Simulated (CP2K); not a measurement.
# CH2FNSi (SMILES FC1=N[SiH2]1) at GFN1-xTB

What is the vertical electron affinity of CH2FNSi at GFN1-xTB? 

The calculation is run with CP2K 2026.2.

1 further run of the same task is left out (set aside as unsound or not needed).

## Step 1: Starting point

CH2FNSi has 6 atoms, charge 0, and is taken as a singlet. SMILES: `FC1=N[SiH2]1`. The coordinates come from a PBE0-D4/def2-TZVP relaxation.

Bond lengths: F1–C2 1.313 Å, C2–N3 1.261 Å, C2–Si4 1.766 Å, N3–Si4 1.801 Å, Si4–H5 1.477 Å, Si4–H6 1.477 Å. Angles: F1–C2–N3 128.8°, F1–C2–Si4 160.4°, N3–C2–Si4 70.8°, C2–N3–Si4 67.8°, C2–Si4–N3 41.4°, C2–Si4–H5 122.2°, C2–Si4–H6 122.2°, N3–Si4–H5 118.8°, N3–Si4–H6 118.8°, H5–Si4–H6 113.7°.

## Step 2: A single-point energy at GFN1-xTB

molecule.xyz

```xyz
6

F      1.423100    -1.608300     0.851500
C      0.513000    -0.815400     0.333600
N     -0.624100    -1.110900    -0.124500
Si    -0.284400     0.654600    -0.233900
H      0.001700     1.243400    -1.557500
H     -0.987300     1.572700     0.684600
```

qs.inp

```
&GLOBAL
 PROJECT_NAME qs
 RUN_TYPE ENERGY
 PRINT_LEVEL MEDIUM
&END GLOBAL

&FORCE_EVAL
 METHOD Quickstep
 &DFT
  &QS
   METHOD XTB
   EPS_DEFAULT 1.0E-10
   &XTB
    GFN_TYPE 1
    CHECK_ATOMIC_CHARGES F
   &END XTB
  &END QS
  &POISSON
   PERIODIC NONE
   POISSON_SOLVER ANALYTIC
  &END POISSON
  &SCF
   SCF_GUESS ATOMIC
   EPS_SCF 1.0E-06
   MAX_SCF 150
   &DIAGONALIZATION
    ALGORITHM STANDARD
   &END DIAGONALIZATION
   &MIXING
    METHOD BROYDEN_MIXING
    ALPHA 0.4
    NBUFFER 8
   &END MIXING
  &END SCF
  &PRINT
   &MOMENTS
    PERIODIC F
    REFERENCE COM
    MAX_MOMENT 1
   &END MOMENTS
   &MO ON
    ENERGIES T
    OCCUPATION_NUMBERS T
    NDIGITS 6
    &EACH
     QS_SCF 0
    &END EACH
    ADD_LAST NUMERIC
   &END MO
   &HIRSHFELD OFF
   &END HIRSHFELD
  &END PRINT
 &END DFT
 &SUBSYS
  &CELL
   ABC 14.4 15.2 14.4
   PERIODIC NONE
  &END CELL
  &TOPOLOGY
   COORD_FILE_NAME molecule.xyz
   COORD_FILE_FORMAT XYZ
   &CENTER_COORDINATES
   &END CENTER_COORDINATES
  &END TOPOLOGY
 &END SUBSYS
&END FORCE_EVAL
```

Run with:

```sh
$ OMP_NUM_THREADS=1 cp2k.psmp qs.inp > qs.out
```

The log of the run:

```text
CP2K| version string:                                       CP2K version 2026.2
[...]
 GLOBAL| Method name                                                        CP2K
[...]
 GLOBAL| Run type                                                         ENERGY
[...]
                             - Atoms:                                          6
[...]
                             - Spherical basis functions:                     25
[...]
 Number of electrons:                                                         22
[...]
     1 NoMix/Diag. 0.40E+00    0.0     1.35513304       -13.0959927346 -1.31E+01
[...]
    28 Broy./Diag. 0.40E+00    0.0     0.00000072       -13.3042075219  2.76E-06
  *** SCF run converged in    28 steps ***
[...]
 TB_DIPOLE| Moment [Debye]          0.13983562       2.91945650      -0.36709442
 TB_DIPOLE| Derivative [a.u.]       0.00000000       0.00000000       0.00000000
[...]
 ENERGY| Total FORCE_EVAL ( QS ) energy [hartree]            -13.304207521898700
[...]
```

Run time: 0.97 s. Hardware: 1 thread of Intel Xeon 6975P-C (Granite Rapids), shared host; peak memory 0.19 GiB.

## Step 3: The doublet anion

molecule.xyz is that of step 2.

job.inp

```
&GLOBAL
   PROJECT job
   RUN_TYPE ENERGY
   PRINT_LEVEL MEDIUM
&END
&FORCE_EVAL
   METHOD QUICKSTEP
   &DFT
      CHARGE -1
      MULTIPLICITY 2
      SPIN_POLARIZED T
      &QS
         METHOD XTB
         EPS_DEFAULT 1.0E-10
         &XTB
            GFN_TYPE 1
            CHECK_ATOMIC_CHARGES F
         &END
      &END
      &POISSON
         PERIODIC NONE
         POISSON_SOLVER ANALYTIC
      &END
      &SCF
         SCF_GUESS ATOMIC
         EPS_SCF 1.0E-06
         MAX_SCF 150
         &DIAGONALIZATION
            ALGORITHM STANDARD
         &END
         &MIXING
            METHOD BROYDEN_MIXING
            ALPHA 0.4
            NBUFFER 8
         &END
      &END
      &PRINT
         &MOMENTS
            PERIODIC F
            REFERENCE COM
            MAX_MOMENT 1
         &END
         &MO ON
            ENERGIES T
            OCCUPATION_NUMBERS T
            NDIGITS 6
            &EACH
               QS_SCF 0
            &END
            ADD_LAST NUMERIC
         &END
         &HIRSHFELD OFF
         &END
      &END
   &END
   &SUBSYS
      &CELL
         ABC [angstrom] 14.4 15.2 14.4
         PERIODIC NONE
      &END
      &TOPOLOGY
         COORD_FILE_NAME molecule.xyz
         COORD_FILE_FORMAT XYZ
         &CENTER_COORDINATES
         &END
      &END
   &END
&END
```

Run with:

```sh
$ OMP_NUM_THREADS=1 cp2k.psmp -i job.inp > job.out 2>&1
```

The log of the run:

```text
CP2K| version string:                                       CP2K version 2026.2
[...]
 GLOBAL| Method name                                                        CP2K
[...]
 GLOBAL| Run type                                                         ENERGY
[...]
                             - Atoms:                                          6
[...]
                             - Spherical basis functions:                     25
[...]
 Number of electrons:                                                         12
[...]
     1 NoMix/Diag. 0.40E+00    0.0     0.78605363       -13.2774319361 -1.33E+01
[...]
    43 Broy./Diag. 0.40E+00    0.0     0.00000048       -13.4599214720 -1.52E-06
  *** SCF run converged in    43 steps ***
[...]
 TB_DIPOLE| Moment [Debye]          1.61809953       0.36079388       0.66056889
 TB_DIPOLE| Derivative [a.u.]       0.00000000       0.00000000       0.00000000
[...]
 ENERGY| Total FORCE_EVAL ( QS ) energy [hartree]            -13.459921472025632
[...]
```

It took 0.97 s on 1 thread of Intel Xeon 6975P-C (Granite Rapids), shared host; peak memory 0.19 GiB.

## Step 4: Outcome

Level: GFN1-xTB.

| quantity | value |
| --- | --- |
| singlet CH2FNSi: total energy | -13.30421 Eh |
| singlet CH2FNSi: dipole moment (from atomic charges alone) | 2.95 D |
| singlet CH2FNSi: HOMO energy | -10.66 eV |
| singlet CH2FNSi: dispersion energy | -3.86 kJ/mol |
| doublet anion: total energy | -13.45992 Eh |
| doublet anion: HOMO energy (highest over α and β) | -0.91 eV |
| doublet anion: dispersion energy | -3.86 kJ/mol |
| vertical electron affinity (to the doublet anion) | 4.237 eV |

In words: At fixed nuclei the extra electron is bound by 4.24 eV (98 kcal/mol). A minimal valence basis can't be trusted even for the sign of an electron affinity. xTB total energies overstate such differences by several eV unless an empirical shift is taken off; none is applied here. The dipole (singlet CH2FNSi) comes from point charges on the atoms alone, without atomic dipoles, so it is partial.
